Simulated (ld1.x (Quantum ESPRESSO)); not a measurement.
# An RRKJ potential for As, from input to tests

Do these settings give a usable potential? It is generated, then checked for transferability, scattering, ghosts and hardness.

The numbers are computed with ld1.x (Quantum ESPRESSO) 7.5 (PBE, scalar-relativistic, spin-unpolarised reference atom).

## 1. The design

Typed settings, in words:

- element: arsenic (As, Z = 33)
- type: norm-conserving RRKJ (Kleinman–Bylander form)
- frozen core: [Ar]
- valence charge: 15
- reference configuration: 3d10 4s2 4p3
- partial waves: 4s (bound): rc 1.50 bohr; 4p (bound): rc 2.05 bohr; 3d (bound): rc 0.65 bohr
- local potential: all-electron potential smoothed inside 0.70 bohr (lloc = -1)
- core correction: Bessel-smoothed model core inside 0.55 bohr

The outer shells as boxes (Hund's rule for the drawing; the calculation is spin-unpolarised):

```
[Ar] core
3d [↑↓][↑↓][↑↓][↑↓][↑↓]
4s [↑↓]
4p [↑ ][↑ ][↑ ]
```

The nodes and maxima of the atom's own shells, from an earlier all-electron run, set the scale for the radii.

All-electron outer shells of the reference configuration (PBE, scalar-relativistic, ld1.x):

```
shell  level (eV)  outermost node (bohr)  outermost maximum (bohr)
   3s     -190.31                   0.25                      0.52
   3p     -133.68                   0.22                      0.52
   3d      -40.65                      –                      0.47
   4s      -14.49                   0.73                      1.61
   4p       -5.19                   0.78                      2.00
```

## 2. Generating the potential

File As.in:

```
 &input
   title='As', zed=33., rel=1, dft='PBE', iswitch=3,
   config='[Ar] 3d10 4s2 4p3',
   nld=3, rlderiv=2.25, eminld=-5.0, emaxld=5.0, deld=0.02
 /
 &inputp
   pseudotype=2, tm=.false., rho0=0.005, lloc=-1, rcloc=0.70,
   nlcc=.true., new_core_ps=.true., rcore=0.55,
   file_pseudopw='As.UPF', file_wfcaegen='ae.wfc', file_wfcncgen='nc.wfc', file_beta='beta', file_chi='chi'
 /
3
4S  1  0   2.00   0.00  1.50  1.50  0.0
4P  2  1   3.00   0.00  2.05  2.05  0.0
3D  3  2  10.00   0.00  0.65  0.65  0.0
 &test
   configts(1)='3d10 4s2 4p3'
 /
```

Command:

```console
$ ld1.x < As.in > As.out
```

The output, As.out (without the banner and most projector matrices):

```text
     Program LD1 v.7.5
     --------------------------- All-electron run ----------------------------

     As
     scalar relativistic calculation

     atomic number is 33.00
     dft =PBE   lsd =0 sic =0 latt =0  beta=0.20 tr2=1.0E-14
     Exchange-correlation= PBE
                           (   1   4   3   4   0   0   0)
     mesh =1209 r(mesh) =  99.83237 a.u. xmin = -7.00 dx = 0.01250
     1 Ry =  13.60569312 eV, c = 137.03599908

     n l     nl                  e(Ry)          e(Ha)          e(eV)
     1 0     1S 1( 2.00)      -861.3695      -430.6848    -11719.5295
     2 0     2S 1( 2.00)      -109.2749       -54.6374     -1486.7602
     2 1     2P 1( 6.00)       -95.8167       -47.9084     -1303.6530
     3 0     3S 1( 2.00)       -13.9872        -6.9936      -190.3057
     3 1     3P 1( 6.00)        -9.8251        -4.9126      -133.6776
     3 2     3D 1(10.00)        -2.9874        -1.4937       -40.6457
     4 0     4S 1( 2.00)        -1.0653        -0.5326       -14.4939
     4 1     4P 1( 3.00)        -0.3818        -0.1909        -5.1949

     final scf error:  5.2E-15 reached in  40 iterations

     Etot =   -4521.616832 Ry,   -2260.808416 Ha,  -61519.731037 eV

     Ekin =    4608.673546 Ry,    2304.336773 Ha,   62704.197967 eV
     Encl =  -10898.739009 Ry,   -5449.369505 Ha, -148284.898385 eV
     Eh   =    1935.664236 Ry,     967.832118 Ha,   26336.053587 eV
     Exc  =    -167.215605 Ry,     -83.607802 Ha,   -2275.084206 eV

     normalization and overlap integrals

     s(1S/1S) =  1.000000  <r> =   0.0455  <r2> =    0.0028  r(max) =   0.0296
     s(2S/2S) =  1.000000  <r> =   0.2028  <r2> =    0.0485  r(max) =   0.1701
     s(2P/2P) =  1.000000  <r> =   0.1772  <r2> =    0.0385  r(max) =   0.1358
     s(3S/3S) =  1.000000  <r> =   0.5983  <r2> =    0.4125  r(max) =   0.5239
     s(3P/3P) =  1.000000  <r> =   0.6172  <r2> =    0.4477  r(max) =   0.5239
     s(3D/3D) =  1.000000  <r> =   0.6783  <r2> =    0.5823  r(max) =   0.4740
     s(4S/4S) =  1.000000  <r> =   1.9394  <r2> =    4.3371  r(max) =   1.6136
     s(4P/4P) =  1.000000  <r> =   2.5548  <r2> =    7.7624  r(max) =   1.9957

     ------------------------ End of All-electron run ------------------------

     --------------------- Generating NC pseudopotential ---------------------

      Generating local potential from pseudized AE potential:
      Matching radius rcloc =   0.7000

      Local pseudo, rcloc= 0.707 Estimated cut-off energy=    48.97 Ry

      Computing core charge for nlcc:

       r > 0.55 : true rho core
      Core charge pseudized with two Bessel functions
      Integrated core pseudo-charge :   9.44

      Wfc   4S  rcut= 1.497  Estimated cut-off energy=       19.25 Ry
      Using 4 Bessel functions for this wfc, rho(0) = 0.005
      This function has    0 nodes for 0 < r <    1.497

      Wfc   4P  rcut= 2.072  Estimated cut-off energy=       40.56 Ry
      This function has    0 nodes for 0 < r <    2.072

      Wfc   3D  rcut= 0.656  Estimated cut-off energy=      539.25 Ry
      This function has    0 nodes for 0 < r <    0.656

     ------------------- End of pseudopotential generation -------------------

     [... the all-electron block is printed once more ...]


     Computing logarithmic derivative in   2.24737
     Computing logarithmic derivative in   2.24737
     Computing the partial wave expansion
     R is outside the sphere for l=    0 j= 0.00
     R is outside the sphere for l=    1 j= 0.00
     R is outside the sphere for l=    2 j= 0.00

     ---------------------- Testing the pseudopotential ----------------------

     As
     scalar relativistic calculation

     atomic number is 33.00   valence charge is 15.00
     dft =PBE   lsd =0 sic =0 latt =0  beta=0.20 tr2=1.0E-14
     mesh =1209 r(mesh) =  99.83237 xmin = -7.00 dx = 0.01250

     n l     nl             e AE (Ry)        e PS (Ry)    De AE-PS (Ry)
     3 2     3D   1(10.00)       -2.98741       -2.98746        0.00005
     1 0     4S   1( 2.00)       -1.06528       -1.06529        0.00001
     2 1     4P   1( 3.00)       -0.38182       -0.38182        0.00000

     eps = 7.8E-17  iter =  6

     Etot =   -4521.616832 Ry,   -2260.808416 Ha,  -61519.731037 eV
     Etotps =  -248.222102 Ry,    -124.111051 Ha,   -3377.233750 eV

     Ekin =     315.403750 Ry,     157.701875 Ha,    4291.286638 eV
     Encl =    -624.403952 Ry,    -312.201976 Ha,   -8495.448560 eV
     Ehrt =     195.530522 Ry,      97.765261 Ha,    2660.328273 eV
     Ecxc =     -59.850553 Ry,     -29.925277 Ha,    -814.308264 eV
     (Ecc =     -23.749699 Ry,     -11.874849 Ha,    -323.131115 eV)
     Epseu=     -74.901869 Ry,     -37.450934 Ha,   -1019.091838 eV

     ---------------------- End of pseudopotential test ----------------------
```

It took 1.8 s on 1 thread of Neoverse-V2, shared host. This counts the later configuration tests of the new file too.

Partial waves on a coarse radial grid (AE all-electron, PS pseudo):

| r (bohr) | 4p AE | 4p PS |
| --- | --- | --- |
| 0.103 | 0.1697 | 0.0019 |
| 0.205 | 0.0246 | 0.0079 |
| 0.308 | -0.1787 | 0.0193 |
| 0.410 | -0.2744 | 0.0377 |
| 0.513 | -0.2628 | 0.0649 |
| 0.615 | -0.1835 | 0.1016 |
| 0.718 | -0.0706 | 0.1488 |
| 0.820 | 0.0505 | 0.2047 |
| 0.923 | 0.1688 | 0.2681 |
| 1.025 | 0.2752 | 0.3349 |
| 1.128 | 0.3688 | 0.4025 |
| 1.230 | 0.4469 | 0.4660 |
| 1.332 | 0.5110 | 0.5229 |
| 1.435 | 0.5627 | 0.5711 |
| 1.538 | 0.6025 | 0.6090 |
| 1.640 | 0.6315 | 0.6362 |
| 1.743 | 0.6515 | 0.6544 |
| 1.845 | 0.6634 | 0.6646 |
| 1.948 | 0.6685 | 0.6688 |
| 2.050 | 0.6678 | 0.6678 |
| 2.153 | 0.6623 | 0.6623 |
| 2.255 | 0.6529 | 0.6529 |
| 2.358 | 0.6402 | 0.6402 |
| 2.460 | 0.6250 | 0.6250 |
| 2.562 | 0.6080 | 0.6080 |
| 2.665 | 0.5892 | 0.5892 |

[end of part 1 of 2]
